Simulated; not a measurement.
# ThSb (NiAs type): from the first guess to the electronic structure, part 3 of 3

Aim: bring ThSb (NiAs type) to zero pressure, then compute its bands, density of states and charges. The cell was built by placing the elements on the sites of a structure type; the runs don't test whether it is the stable form.

DFT PBEsol, scalar-relativistic, plane waves, PAW. Earlier steps stand in the parts before.

### Step 9. The same volume on a finer mesh, shape and atoms relaxed

input.yaml reads:

```yaml
crystal:
  lattice:
    - [4.3968140133, 0.0, 0.0]
    - [-2.1984070067, 3.8077526312, 0.0]
    - [0.0, 0.0, 7.6866300738]
  atoms:
    - { symbol: Th, position: [0.0, 0.0, 0.0] }
    - { symbol: Th, position: [0.0, 0.0, 0.5] }
    - { symbol: Sb, position: [0.3333333333, 0.6666666667, 0.25] }
    - { symbol: Sb, position: [0.6666666667, 0.3333333333, 0.75] }
basis:
  ecutwfc: 420
  ecutrho_ratio: 4
kpoints:
  mp_grid: { grid: [8, 8, 4] }
hamiltonian:
  xc: pbesol
scf:
  occupations: { method: gaussian, width: 0.05 }
output:
  forces: true
  stress: true
  eigenvalues: true
relax:
  f_tol: 0.01
  max_steps: 40
  cell: { stress_tol: 0.1, fix: [volume] }
```

The run is started by

```sh
> dft run input.yaml --threads 4 --pin off --max-ram 4096MiB --backend cpu --events-out ev --progress --plain --runs-dir out
```

The program printed (excerpt; [...] marks lines left out):

```text
Warning: RAYON_NUM_THREADS=4 ignored (pool sized by the plan → 4); use --threads N
[...]
Pseudopotentials: kind: paw
Pseudopotential: Th, paw, valence charge 12, recommended cutoff 420 eV (normal), Th.paw
Pseudopotential: Sb, paw, valence charge 15, recommended cutoff 420 eV (normal), Sb.paw
Functional definition: PBEsol
[...]
Crystal: 4 atoms, lattice volume = 128.689 Å³
[...]
  cell:  # Å, volume = 128.6894 Å³
    - [4.378558213090559, 2.8747581195430422e-11, 0.0]
    - [-2.1892791065701758, 3.791942644471048, 0.0]
    - [0.0, 0.0, 7.750860402639806]
  atoms:
    - { symbol: Th, position: [-3.9325845520710885e-36, -4.2149314195461045e-36, -1.3049782584447877e-37] }
    - { symbol: Th, position: [4.497278287144687e-36, 1.264479425869372e-35, 0.5000000000000001] }
    - { symbol: Sb, position: [0.3333333333333333, 0.6666666666666667, 0.25000000000000006] }
    - { symbol: Sb, position: [0.6666666666666666, 0.33333333333333337, 0.7500000000000001] }
```

Wall time 13 s (4 threads of Arm Neoverse N1, shared host); peak memory 0.53 GiB.

The steps of the relaxation:

```csv
step,energy from step 1 (meV/atom),largest force component (eV/Å),pressure (GPa),volume (Å³/atom)
1,0.0,0.000,-0.01,32.172
2,-0.6,0.000,-0.15,32.172
3,-0.6,0.000,-0.15,32.172
```

Step 1 is the start. Step 3 repeats the geometry before it on a plane-wave basis chosen anew for the final cell, which leaves the energy as it was.

Result: volume 32.172 Å³/atom, pressure -0.15 GPa, no gap.

### Step 10. Volume 32.044 Å³/atom, shape and atoms relaxed

Changes to input.yaml since step 9:

```diff
@@ -2,5 +2,5 @@
   lattice:
-    - [4.3968140133, 0.0, 0.0]
-    - [-2.1984070067, 3.8077526312, 0.0]
-    - [0.0, 0.0, 7.6866300738]
+    - [4.372712334, 0.0, 0.0]
+    - [-2.186356167, 3.7868799647, 0.0]
+    - [0.0, 0.0, 7.7405121121]
   atoms:
```

The run is started by

```sh
> dft run input.yaml --threads 4 --pin off --max-ram 4096MiB --backend cpu --events-out ev --progress --plain --runs-dir out
```

The program printed (excerpt; [...] marks lines left out):

```text
Warning: RAYON_NUM_THREADS=4 ignored (pool sized by the plan → 4); use --threads N
[...]
Pseudopotentials: kind: paw
Pseudopotential: Th, paw, valence charge 12, recommended cutoff 420 eV (normal), Th.paw
Pseudopotential: Sb, paw, valence charge 15, recommended cutoff 420 eV (normal), Sb.paw
Functional definition: PBEsol
[...]
Crystal: 4 atoms, lattice volume = 128.175 Å³
[...]
  cell:  # Å, volume = 128.1747 Å³
    - [4.367690227334224, 0.0, 0.0]
    - [-2.183845113667112, 3.7825306927324682, 8.057026908282614e-20]
    - [0.0, 1.6468838450794907e-19, 7.758322911217724]
  atoms:
    - { symbol: Th, position: [7.718511694551432e-34, 1.3795553090995098e-34, 0.0] }
    - { symbol: Th, position: [7.74885876062052e-34, 1.293984181385174e-34, 0.5000000000000001] }
    - { symbol: Sb, position: [0.3333333333333333, 0.6666666666666666, 0.25000000000000006] }
    - { symbol: Sb, position: [0.6666666666666666, 0.3333333333333333, 0.7500000000000002] }
```

It took 12 s on 4 threads of Arm Neoverse N1, shared host; peak memory 0.53 GiB.

How the relaxation went:

```csv
step,energy from step 1 (meV/atom),largest force component (eV/Å),pressure (GPa),volume (Å³/atom)
1,0.0,0.000,0.18,32.044
2,0.0,0.000,0.14,32.044
3,0.0,0.000,0.14,32.044
```

Step 1 is the start. Step 3 repeats the geometry before it on a plane-wave basis chosen anew for the final cell, which leaves the energy as it was.

Result: volume 32.044 Å³/atom, pressure 0.14 GPa, no gap.

### Step 11. Volume 32.106 Å³/atom, shape and atoms relaxed

Changes to input.yaml since step 10:

```diff
@@ -2,5 +2,5 @@
   lattice:
-    - [4.372712334, 0.0, 0.0]
-    - [-2.186356167, 3.7868799647, 0.0]
-    - [0.0, 0.0, 7.7405121121]
+    - [4.3705071879, 0.0, 0.0]
+    - [-2.185253594, 3.7849702522, 0.0]
+    - [0.0, 0.0, 7.763326675]
   atoms:
```

The run is started by

```sh
> dft run input.yaml --threads 4 --pin off --max-ram 4096MiB --backend cpu --events-out ev --progress --plain --runs-dir out
```

The program printed (excerpt; [...] marks lines left out):

```text
Warning: RAYON_NUM_THREADS=4 ignored (pool sized by the plan → 4); use --threads N
[...]
Pseudopotentials: kind: paw
Pseudopotential: Th, paw, valence charge 12, recommended cutoff 420 eV (normal), Th.paw
Pseudopotential: Sb, paw, valence charge 15, recommended cutoff 420 eV (normal), Sb.paw
Functional definition: PBEsol
[...]
Crystal: 4 atoms, lattice volume = 128.423 Å³
[...]
  cell:  # Å, volume = 128.4228 Å³
    - [4.370507187932396, 2.8867316136178787e-11, 0.0]
    - [-2.1852535939911983, 3.784970252157511, 0.0]
    - [0.0, 0.0, 7.763326675]
  atoms:
    - { symbol: Th, position: [0.0, 0.0, 0.0] }
    - { symbol: Th, position: [0.0, 0.0, 0.4999999999999999] }
    - { symbol: Sb, position: [0.3333333333333333, 0.6666666666666665, 0.24999999999999994] }
    - { symbol: Sb, position: [0.6666666666666666, 0.33333333333333326, 0.7499999999999998] }
```

Wall time 8.7 s (4 threads of Arm Neoverse N1, shared host); peak memory 0.53 GiB.

Step by step:

```csv
step,energy from step 1 (meV/atom),largest force component (eV/Å),pressure (GPa),volume (Å³/atom)
1,0.0,0.000,-0.02,32.106
2,0.0,0.000,-0.02,32.106
```

Step 1 is the start. Step 2 repeats the geometry before it on a plane-wave basis chosen anew for the final cell, which leaves the energy as it was.

Result: volume 32.106 Å³/atom, pressure -0.02 GPa, no gap.

### Step 12. The way to zero pressure

```csv
step,level,mesh,relaxed,volume (Å³/atom),pressure (GPa)
2,PBEsol,4×4×4,nothing,39.745,-9.24
3,PBEsol,4×4×4,"shape, atoms",39.745,-10.30
4,PBEsol,4×4×4,"shape, atoms",37.757,-8.74
5,PBEsol,4×4×4,"shape, atoms",35.870,-6.64
6,PBEsol,4×4×4,"shape, atoms",34.076,-3.91
7,PBEsol,4×4×4,"shape, atoms",32.372,-0.47
8,PBEsol,4×4×4,"shape, atoms",32.172,-0.06
9,PBEsol,8×8×4,"shape, atoms",32.172,-0.15
10,PBEsol,8×8×4,"shape, atoms",32.044,0.14
11,PBEsol,8×8×4,"shape, atoms",32.106,-0.02
```

How the cell compares, before and after:

| cell as typed | before | after | change |
| --- | --- | --- | --- |
| a (Å) | 5.088 | 4.371 | -14.1 % |
| b (Å) | 5.088 | 4.371 | -14.1 % |
| c (Å) | 7.091 | 7.763 | +9.5 % |
| volume (Å³/atom) | 39.745 | 32.106 | -19.2 % |
| shortest distance (Å) | 3.431 | 3.183 | -7.2 % |
| space group | P6_3/mmc | P6_3/mmc | same |

### Step 13. A single point with the electronic structure

Changes to input.yaml since step 11:

```diff
@@ -15,2 +15,8 @@
   mp_grid: { grid: [8, 8, 4] }
+  band_path:
+    path:
+      - [[0.0, 0.0, 0.0], [0.5, 0.0, 0.0], [0.33333333, 0.33333333, 0.0], [0.0, 0.0, 0.0], [0.0, 0.0, 0.5], [0.5, 0.0, 0.5], [0.33333333, 0.33333333, 0.5], [0.0, 0.0, 0.5]]
+      - [[0.5, 0.0, 0.5], [0.5, 0.0, 0.0]]
+      - [[0.33333333, 0.33333333, 0.5], [0.33333333, 0.33333333, 0.0]]
+    npoints: 14
 hamiltonian:
@@ -19,2 +25,3 @@
   occupations: { method: gaussian, width: 0.05 }
+  n_extra_bands: 19
 output:
@@ -23,5 +30,9 @@
   eigenvalues: true
-relax:
-  f_tol: 0.01
-  max_steps: 40
-  cell: { stress_tol: 0.1, fix: [volume] }
+  populations: true
+  hubbard: { sites: [{ species: Th, l: f }] }
+  dos: { projected: true, de: 0.02, nscf_kmesh: { grid: [12, 12, 6] } }
+  bader: false
+  write_density: true
+  write_potential: true
+  elf: true
+  volumetric_format: npy
```

The run is started by

```sh
> dft run input.yaml --threads 4 --pin off --max-ram 4096MiB --backend cpu --events-out ev --progress --plain --runs-dir out
```

The program printed:

```text
Warning: RAYON_NUM_THREADS=4 ignored (pool sized by the plan → 4); use --threads N
Th: projections on atomic orbitals take those of the free atom [Xe 4f14 5d10] 5f0 6s2 6p6 6d2 7s2, of charge +0.00 (hamiltonian.pseudopotentials.projection_atoms); the dataset's partial waves leave at most 9.8e-5 of an orbital's norm unspanned inside its sphere
scf.n_extra_bands = 19 over 27 filled bands (N_el = 54.0): the run solves 46 bands
Engine: dft, aarch64-unknown-linux-gnu
Pseudopotentials: kind: paw
Pseudopotential: Th, paw, valence charge 12, recommended cutoff 420 eV (normal), Th.paw
Pseudopotential: Sb, paw, valence charge 15, recommended cutoff 420 eV (normal), Sb.paw
Functional definition: PBEsol
  exchange = pbesol_x
  correlation = pbesol_c
Crystal: 4 atoms, lattice volume = 128.423 Å³
Basis set: ecut = 420 eV, 2539 PW (Γ), exchange–correlation on 60×60×108 points (8 copies of the dense FFT grid, shifted against one another)
Bands: 46, of which v1, the nominal top of the filled ones, is band 27 counted from 1 (26 counted from 0)
Symmetry: 24 space group operations
Space group: P63/mmc (ITA 194), of the structure as read, at distance tolerance 5.0e-5 Å
k-points: 30 of 256
Non-local potential: Th, projectors of the file, l = 0: 3, l = 1: 2, l = 2: 2, l = 3: 3
Non-local potential: Sb, projectors of the file, l = 0: 2, l = 1: 2, l = 2: 2, l = 3: 2
PAW form: soft (Blöchl's): semilocal exchange-correlation on the pseudo side does not see the compensation charge
PAW frozen core: Th, regenerated for the run's functional, and the local potential with it (the file was generated under x = pbe(κ = 0.804, μ = 0.2195149727645171), c = pbe(β = 0.06672455060314922))
PAW frozen core: Sb, regenerated for the run's functional, and the local potential with it (the file was generated under x = pbe(κ = 0.804, μ = 0.2195149727645171), c = pbe(β = 0.06672455060314922))
PAW one-centre angular grid: Th, 590 points (default); XC on 64 Gauss nodes
PAW one-centre angular grid: Sb, 590 points (default); XC on 64 Gauss nodes
Initial density: superposition of atomic densities (neutral atoms: chi_scale 0, normalization atom), corrected by the library's trained network
Initial wavefunctions: pseudopotential atomic-orbital guess
Functional: x = pbesol(κ = 0.804, μ = 0.12345679012345678), c = pbesol(β = 0.046)
SCF iter   1: F=—  HF=-38931.540091 eV  |F-HF|=—  |Δ(HF+E_count)|=         —  Δρ=3.10e-3  dr2=1.37e-2  ethr=1.77e-3  ⟨swp⟩=6.0  Hψ=5595  notcnv=0  defer=10
preconditioner: auto → Resta (q_TF=auto, 2.361 Å⁻¹)  ε∞=7.0  [insulator: Δε(μ)=0.097 eV  Ē_g=5.685 eV  σ=0.050 eV  W_gap=0.62  n_scr=34 (ndim 8)  ℏωp=13.9 eV  f_vac=0.000  D(μ)=1.41/eV (n_scr^D=2)  ε∞_Penn≈7.0]
SCF iter   2: F=—  HF=-38931.534648 eV  |F-HF|=—  |Δ(HF+E_count)|=   5.44e-3  Δρ=1.83e-3  dr2=4.57e-3  ethr=2.54e-5  ⟨swp⟩=1.8  Hψ=1792  notcnv=0  defer=42
SCF iter   3: F=—  HF=-38931.533877 eV  |F-HF|=—  |Δ(HF+E_count)|=   7.71e-4  Δρ=3.89e-4  dr2=1.29e-4  ethr=8.47e-6  ⟨swp⟩=2.0  Hψ=1749  notcnv=0  defer=42
SCF iter   4: F=—  HF=-38931.533824 eV  |F-HF|=—  |Δ(HF+E_count)|=   5.26e-5  Δρ=1.23e-4  dr2=2.03e-5  ethr=2.39e-7  ⟨swp⟩=2.0  Hψ=1767  notcnv=0  defer=42
SCF iter   5: F=—  HF=-38931.533814 eV  |F-HF|=—  |Δ(HF+E_count)|=   1.03e-5  Δρ=4.01e-5  dr2=2.65e-6  ethr=3.76e-8  ⟨swp⟩=2.0  Hψ=1742  notcnv=0  defer=42
SCF iter   6: F=—  HF=-38931.533814 eV  |F-HF|=—  |Δ(HF+E_count)|=   5.29e-7  Δρ=1.07e-5  dr2=2.09e-7  ethr=4.90e-9  ⟨swp⟩=2.8  Hψ=1719  notcnv=0  defer=42
SCF iter   7: F=-38931.533814 eV  HF=-38931.533814 eV  |F-HF|=6.84e-10  |Δ(HF+E_count)|=   2.69e-8  Δρ=1.56e-6  dr2=5.07e-9  ethr=1.85e-10  ⟨swp⟩=14.0  Hψ=9300  notcnv=0
SCF 1 converged in 7 iterations: F = -38931.533814 eV  dr2 = 5.07e-9
NSCF: frozen V_eff on 129 k-points
NSCF: frozen V_eff on 76 k-points
SCF converged after 7 iterations
Free energy (F): -38931.533814 eV
Harris-Foulkes:  -38931.533814 eV  (|F-HF|=6.84e-10)
Internal energy: -38931.531876 eV  (E = F + TS)
E sigma→0 (E₀):  -38931.532845 eV
Entropy (-TS):   -0.001937 eV (-0.484 meV/atom)
Fermi energy:    12.479154 eV
--- Per-component energies (eV) ---
  E_band       = -340.425241
  E_kinetic    = 867.075659
  E_local      = -4062.174535  (includes V_loc(G=0)·N_el)
  E_nonlocal   = 1049.507777
  E_hartree    = 1722.413223
  E_xc         = -1048.015737
  E_vxc        = -550.408375  (∫ρ·V_xc dr)
  E_paw        = -32749.984614  (= ΣΔE_a)
  E_vpaw       = -1089.250895  (= ΣTr[D̂ρ^β])
  E_aug_tail   = -0.000005  (compensation charges beyond the density's cutoff)
  E_ewald      = -4711.292016
  E_core_change = 0.938371  (= ΣΔE_core)
  E_smearing   = -0.001937  (= −TS)
  E_closure    = 0.000000  (closes the sum)
  Σ components = -38931.533814   (vs F -38931.533814, Δ=0.00e0)
--- Forces (eV/Å), atoms counted from 1 ---
  atom   1  Th     0.00000000     0.00000000    -0.00000000
  atom   2  Th    -0.00000000    -0.00000000     0.00000000
  atom   3  Sb    -0.00000000     0.00000000     0.00000000
  atom   4  Sb     0.00000000    -0.00000000     0.00000000
  max |Σ_I F_I| component: 9.25e-18 eV/Å
--- Stress (GPa, compression-positive) ---
       -0.014583       0.000000       0.000000
       -0.000000      -0.014583       0.000000
        0.000000       0.000000      -0.027931
  P = ⅓ Tr σ = -0.0190 GPa (-0.190 kbar)
--- Band table (eV; the first three rows and the last of 30) ---
  k-point 0: bands = ["-27.6742", "-27.6458", "-15.9288", "-15.9288", "-15.9282", "-15.9282", "-15.9008", "-15.9008", "-15.8988", "-15.8988", "-15.8975", "-15.8964", "-6.0093", "-5.4680", "-5.4680", "-5.3849", "-5.3849", "-5.2099", "2.1964", "3.9589", "7.5966", "9.9290", "9.9290", "11.0510", "11.2747", "11.5711", "11.5711", "12.9693", "12.9693", "12.9822", "12.9822", "13.1773", "13.7625", "13.7974", "13.7974", "13.9336", "14.0695", "14.0695", "14.4676", "14.4851", "14.5745", "14.5745", "15.2742", "15.6205", "15.6205", "15.9289"]
  k-point 1: bands = ["-27.6701", "-27.6500", "-15.9288", "-15.9288", "-15.9284", "-15.9284", "-15.9005", "-15.9005", "-15.8991", "-15.8991", "-15.8974", "-15.8966", "-5.9042", "-5.4560", "-5.4560", "-5.3972", "-5.3972", "-5.3411", "2.4189", "3.6305", "8.0754", "10.0915", "10.0915", "10.3459", "11.1713", "11.1713", "11.7105", "13.0861", "13.0861", "13.1325", "13.2725", "13.2725", "13.5877", "13.7467", "13.7467", "13.7988", "14.0111", "14.0111", "14.4701", "14.4826", "14.6160", "14.6160", "15.1991", "15.1991", "15.4975", "16.4488"]
  k-point 2: bands = ["-27.6600", "-27.6600", "-15.9286", "-15.9286", "-15.9286", "-15.9286", "-15.8998", "-15.8998", "-15.8998", "-15.8998", "-15.8970", "-15.8970", "-5.6355", "-5.6355", "-5.4268", "-5.4268", "-5.4268", "-5.4268", "2.9806", "2.9806", "9.1580", "9.1580", "10.5459", "10.5459", "10.5459", "10.5459", "12.5104", "12.5104", "13.3426", "13.3426", "13.3426", "13.3426", "13.5951", "13.5951", "13.8296", "13.8296", "13.8296", "13.8296", "14.4763", "14.4763", "14.7898", "14.7898", "14.7898", "14.7898", "15.8215", "15.8215"]
  k-point 29: bands = ["-27.6478", "-27.6478", "-15.9309", "-15.9309", "-15.9278", "-15.9278", "-15.8970", "-15.8970", "-15.8954", "-15.8954", "-15.8942", "-15.8942", "-5.7594", "-5.7594", "-5.6442", "-5.6442", "-5.4891", "-5.4891", "3.5509", "3.5509", "9.0822", "9.0822", "9.6059", "9.6059", "10.2304", "10.2304", "12.6828", "12.6828", "13.3558", "13.3558", "13.6693", "13.6693", "14.0417", "14.0417", "14.1651", "14.1651", "14.3609", "14.3609", "14.3774", "14.3774", "14.6032", "14.6032", "15.6160", "15.6160", "16.1235", "16.1235"]
--- Löwdin populations: 4 sites ---
  site symbol       q [e]
     0     Th     11.9010
     1     Th     11.9010
     2     Sb     15.0472
     3     Sb     15.0472
  spilling = 0.001917 (of n_electrons = 54.000000)
--- Occupation matrices: 2 shells (Löwdin-built; ε = 2.00e-2, provisional) ---
  Th0 f_5F: site group D3d (-3m)
  Th0 f_5F -      Tr n = 0.2427  λ = 0.009 0.026 0.027 0.027 0.046 0.053 0.053  [7× z3 0.14 (T1u 0.43) Eu(0.57)]
  Th1 f_5F: site group D3d (-3m)
  Th1 f_5F -      Tr n = 0.2427  λ = 0.009 0.026 0.027 0.027 0.046 0.053 0.053  [7× z3 0.14 (T1u 0.43) Eu(0.57)]
  Tr n, λ and their labels are of the run-group-symmetrised matrices; stabiliser: 48 of 48 elements of G0×{1,Θ} (closed), max defect 2.4e-16 at τ = 4.2e-3
```

It took 21 s on 4 threads of Arm Neoverse N1, shared host; peak memory 0.71 GiB.

Read off: volume 32.106 Å³/atom, pressure -0.02 GPa, a metal on this mesh.

From the band file, the three levels under and over the Fermi level at the path's corners (eV, zero at the Fermi level):

```csv
point,filled,empty
Γ,-1.20 -0.91 -0.91,0.49 0.49 0.50
M,-1.60 -1.40 -1.15,0.43 1.00 1.25
K,-2.49 -2.49 -0.83,0.44 0.52 0.52
A,-1.93 -1.93 -1.93,0.03 0.03 0.86
L,-2.05 -0.24 -0.24,1.05 1.05 1.26
H,-2.67 -2.51 -2.51,0.28 0.28 0.82
```

Bands that cross the Fermi level on the path (counted from 0), with the number of crossings: 26: 7, 27: 5.

States per cell in windows of 1 eV (zero at the Fermi level), total and by projection:

```csv
from,to,total,Th 5f,Th 6d,Sb 5p
-7,-6,0.00,0.00,0.00,0.00
-6,-5,0.00,0.00,0.00,0.00
-5,-4,0.72,0.01,0.19,0.34
-4,-3,3.18,0.07,0.92,1.63
-3,-2,4.75,0.23,1.71,2.56
-2,-1,3.41,0.32,0.91,1.98
-1,0,1.88,0.30,1.31,0.19
0,1,5.24,2.06,2.65,0.21
1,2,17.26,15.27,1.35,0.15
2,3,10.19,7.58,2.25,0.17
```

Below -7 eV the file holds 4.0 more states, down to its end at -10 eV.

Density in a lattice plane of the grid's cell (edges 4.37 and 7.76 Å, at 0.000 of the third edge), which holds Th.

Ten even steps from ' ' (0.08 e/Å³) to '@' (1.55 e/Å³):
```
**%%@@++..          ..++@@%%
@@%%++::              ::++%%
--::..                  ..::
              ..            
            ......          
              ..            
--::..                  ..::
@@%%++::              ::++%%
**%%@@++..          ..++@@%%
--++@@**..          ..**@@++
**%%@@++..          ..++@@%%
@@%%++::              ::++%%
--::..                  ..::
              ..            
            ......          
              ..            
--::..                  ..::
@@%%++::              ::++%%
**%%@@++..          ..++@@%%
--++@@**..          ..**@@++
```
Columns run along the first of these edges and rows up along the second, over one cell in 14 and 20 even steps from the bottom left corner. Atoms in the plane (fractional): Th at (0.00, 0.00), Th at (0.00, 0.50).

ELF in the same plane.

Values, 12 rows by 6 columns:
```
0.73 0.73 0.16 0.40 0.16 0.73
0.40 0.22 0.44 0.60 0.44 0.22
0.27 0.36 0.60 0.53 0.60 0.36
0.37 0.20 0.45 0.60 0.45 0.20
0.73 0.73 0.16 0.40 0.16 0.73
0.03 0.79 0.19 0.22 0.19 0.79
0.73 0.73 0.16 0.40 0.16 0.73
0.37 0.20 0.45 0.60 0.45 0.20
0.27 0.36 0.60 0.53 0.60 0.36
0.40 0.22 0.44 0.60 0.44 0.22
0.73 0.73 0.16 0.40 0.16 0.73
0.05 0.79 0.19 0.22 0.19 0.79
```
Columns run along the first of these edges and rows up along the second, over one cell in 6 and 12 even steps from the bottom left corner. Atoms in the plane (fractional): Th at (0.00, 0.00), Th at (0.00, 0.50).

Both are smooth fields of the valence electrons: close to the nuclei they are not physical.

Maxima of ELF outside the ion cores: 0.64 beside Sb, off the lines to its neighbours, 1.4 Å from Sb.

ELF in the plane through atom 1 (Th) and two of its nearest Sb neighbours, 7.2 Å on a side, that atom in the middle and its first bond to the right.

Values, 10 rows by 13 columns:
```
0.81 0.23 0.80 0.35 0.52 0.36 0.05 0.14 0.46 0.46 0.16 0.32 0.60
0.79 0.15 0.79 0.37 0.50 0.34 0.03 0.11 0.44 0.47 0.13 0.19 0.33
0.29 0.47 0.29 0.14 0.41 0.60 0.52 0.57 0.55 0.21 0.11 0.22 0.23
0.58 0.52 0.58 0.40 0.14 0.27 0.44 0.28 0.14 0.35 0.59 0.53 0.56
0.12 0.03 0.35 0.50 0.36 0.80 0.19 0.80 0.36 0.52 0.35 0.03 0.13
0.13 0.03 0.35 0.52 0.36 0.80 0.19 0.80 0.36 0.50 0.35 0.03 0.12
0.56 0.53 0.59 0.35 0.14 0.28 0.44 0.27 0.14 0.40 0.58 0.52 0.58
0.23 0.22 0.11 0.21 0.55 0.57 0.52 0.60 0.41 0.14 0.29 0.47 0.29
0.33 0.19 0.13 0.47 0.44 0.11 0.03 0.34 0.50 0.37 0.79 0.15 0.79
0.60 0.32 0.16 0.46 0.46 0.14 0.05 0.36 0.52 0.35 0.80 0.23 0.81
```
Atoms in the plane (Å from the middle): Sb (-0.2, -3.2), Th (3.0, -3.2), Sb (3.2, 0.0), Sb (-3.2, 0.0), Th (0.0, 0.0), Sb (0.2, 3.2), Th (-3.0, 3.2).

### Step 14. Outcome

The summary covers parts 1 to 3. Changes of volume or cell count from the first structure of part 1.

| quantity | value |
| --- | --- |
| space group | P6_3/mmc (No. 194) |
| conventional cell | a = 4.371 Å, b = 4.371 Å, c = 7.763 Å, α = 90.00°, β = 90.00°, γ = 120.00° |
| volume | 32.106 Å³/atom |
| pressure | -0.02 GPa |
| gap | none (metal) |
| states at the Fermi level | 2.8 per eV per cell |
| highest ELF outside the cores | 0.64, about 1.4 Å from Sb |

What this shows: From the first run shown, the volume went from 39.74 to 32.11 Å³/atom (-19.2 %) in 10 runs, where the pressure is zero within 0.02 GPa. Relaxing shape and atoms at fixed volume gained 65 meV/atom in step 3. Bands cross the Fermi level, so it is a metal at this level; the largest share of the states at the Fermi level is Th 6d (67 % of the projected weight, then Th 5f with 25 %). Spin–orbit coupling is left out, though the cell holds Th; in elements this heavy it can shift levels and gaps by tenths of an eV.
